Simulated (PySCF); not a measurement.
**One shape, several levels: singlet CH4GaO+**

Aim: a comparison of 6 runs (BHLYP/aug-cc-pVDZ, BLYP/aug-cc-pVDZ, PBE/aug-cc-pVDZ, SVWN5/aug-cc-pVDZ, TPSS/aug-cc-pVDZ, revPBE/aug-cc-pVDZ) of singlet CH4GaO+. 

Program for the calculation: PySCF 2.14.0.

3 further runs of the same task are left out: 3 set aside as unsound or not needed.

### Step 1. The system as given

CH4GaO+: 7 atoms, total charge +1, spin state singlet. As SMILES of the parent species, `C[O][GaH]`. The shape is that of a PBE0-D4/def2-TZVP optimisation. This is one conformer, not always the lowest. That shape belongs to the parent species and isn't relaxed for this state.

Bond lengths: C1–O2 1.401 Å, O2–Ga3 1.791 Å, C1–H4 1.097 Å, C1–H5 1.096 Å, C1–H6 1.096 Å, Ga3–H7 1.601 Å. Angles: C1–O2–Ga3 128.8°, O2–C1–H4 113.2°, O2–C1–H5 109.9°, O2–C1–H6 109.9°, O2–Ga3–H7 112.5°, H4–C1–H5 107.9°, H4–C1–H6 107.8°, H5–C1–H6 107.9°.

### Step 2. The energy at BHLYP/aug-cc-pVDZ (run 1)

input.py

```python
from pyscf import gto, dft

molecule = gto.M(
    atom='''
C       -0.579900       0.843500      -0.069000
O        0.330900      -0.104600       0.414200
Ga       0.839900      -1.651900      -0.329800
H       -1.018700       0.567700      -1.036200
H       -0.081800       1.811900      -0.190000
H       -1.399300       0.973100       0.646800
H        1.908900      -2.439800       0.564100
''',
    charge=1,
    verbose=3,
    basis='aug-cc-pvdz',
    max_memory=1860,
    spin=0,
)

mf = dft.RKS(molecule, xc='bhandhlyp')
mf.grids.level = 5
mf.conv_tol = 1e-10
mf.kernel()
if not mf.converged:
    mf = mf.newton().run(mf.mo_coeff, mf.mo_occ)

etot = mf.e_tot
print('E = %.10f Eh' % etot)
```

Run with:

```sh
$ OMP_NUM_THREADS=1 python input.py
```

The log of the run:

```text
converged SCF energy = -2040.14483039351
E = -2040.1448303935 Eh
```

It took 30 s on 1 thread of Arm Neoverse V1, shared host; peak memory 0.65 GiB.

### Step 3. A single-point energy at BLYP/aug-cc-pVDZ (run 2)

calc.py

```python
from pyscf import gto, dft

mol = gto.M(
    atom='''
C     -0.579900     0.843500    -0.069000
O      0.330900    -0.104600     0.414200
Ga     0.839900    -1.651900    -0.329800
H     -1.018700     0.567700    -1.036200
H     -0.081800     1.811900    -0.190000
H     -1.399300     0.973100     0.646800
H      1.908900    -2.439800     0.564100
''',
    basis='aug-cc-pvdz',
    spin=0,
    max_memory=1860,
    charge=1,
    verbose=3,
)

ks = dft.RKS(mol)
ks.xc = 'blyp'
ks.conv_tol = 1e-10
ks.grids.level = 5
ks.kernel()
if not ks.converged:
    ks = ks.newton().run(ks.mo_coeff, ks.mo_occ)

etot = ks.e_tot
print('Final energy', etot)
```

Run with:

```sh
$ OMP_NUM_THREADS=1 python calc.py
```

The log of the run:

```text
converged SCF energy = -2040.28291369849
Final energy -2040.2829136984938
```

Wall time 29 s (1 thread of Arm Neoverse V1, shared host); peak memory 0.65 GiB.

Runs 3 to 5 aren't shown in full; the table further down has their settings and results.

### Step 4. The energy at revPBE/aug-cc-pVDZ (run 6)

run.py

```python
from pyscf import gto, dft

system = gto.M(
    atom=[
    ('C', (-0.579900, 0.843500, -0.069000)),
    ('O', (0.330900, -0.104600, 0.414200)),
    ('Ga', (0.839900, -1.651900, -0.329800)),
    ('H', (-1.018700, 0.567700, -1.036200)),
    ('H', (-0.081800, 1.811900, -0.190000)),
    ('H', (-1.399300, 0.973100, 0.646800)),
    ('H', (1.908900, -2.439800, 0.564100)),
],
    verbose=4,
    basis='aug-cc-pvdz',
    max_memory=1860,
    spin=0,
    charge=1,
)

mf = dft.RKS(system, xc='revpbe')
mf.grids.level = 5
mf.conv_tol = 1e-10
mf.kernel()
if not mf.converged:
    mf = mf.newton().run(mf.mo_coeff, mf.mo_occ)

e_tot = mf.e_tot
print('E = %.10f Eh' % e_tot)
```

Run with:

```sh
$ OMP_NUM_THREADS=1 python run.py
```

The log of the run:

```text
PySCF version 2.14.0

[... 83 lines left out ...]
converged SCF energy = -2040.07275753926
E = -2040.0727575393 Eh
```

Wall time 29 s (1 thread of Arm Neoverse V1, shared host); peak memory 0.65 GiB.

### Step 5. Overview of the runs

| run | level | energy (Eh) | HOMO energy (eV) | LUMO energy (eV) | HOMO–LUMO gap (eV) | wall time |
| --- | --- | --- | --- | --- | --- | --- |
| 1 | BHLYP/aug-cc-pVDZ | -2040.144830 | -15.10 | -9.58 | 5.51 | 30 s |
| 2 | BLYP/aug-cc-pVDZ | -2040.282914 | -12.38 | -11.03 | 1.35 | 29 s |
| 3 | PBE/aug-cc-pVDZ | -2039.815837 | -12.43 | -11.03 | 1.39 | 29 s |
| 4 | SVWN5/aug-cc-pVDZ | -2036.295625 | -12.54 | -11.20 | 1.33 | 20 s |
| 5 | TPSS/aug-cc-pVDZ | -2040.258872 | -12.54 | -10.94 | 1.60 | 59 s |
| 6 | revPBE/aug-cc-pVDZ | -2040.072758 | -12.38 | -10.96 | 1.42 | 29 s |

### Step 6. Summary of results

```
            quantity           value
 run 6: total energy  -2040.07276 Eh
  run 6: HOMO energy       -12.38 eV
  run 6: LUMO energy       -10.96 eV
run 6: HOMO–LUMO gap         1.42 eV
```

The HOMO–LUMO gap runs from 1.33 eV (SVWN5/aug-cc-pVDZ) to 5.51 eV (BHLYP/aug-cc-pVDZ). Totals of different functionals can't be ranked against each other. All runs together took 3.3 min, the longest 59 s.
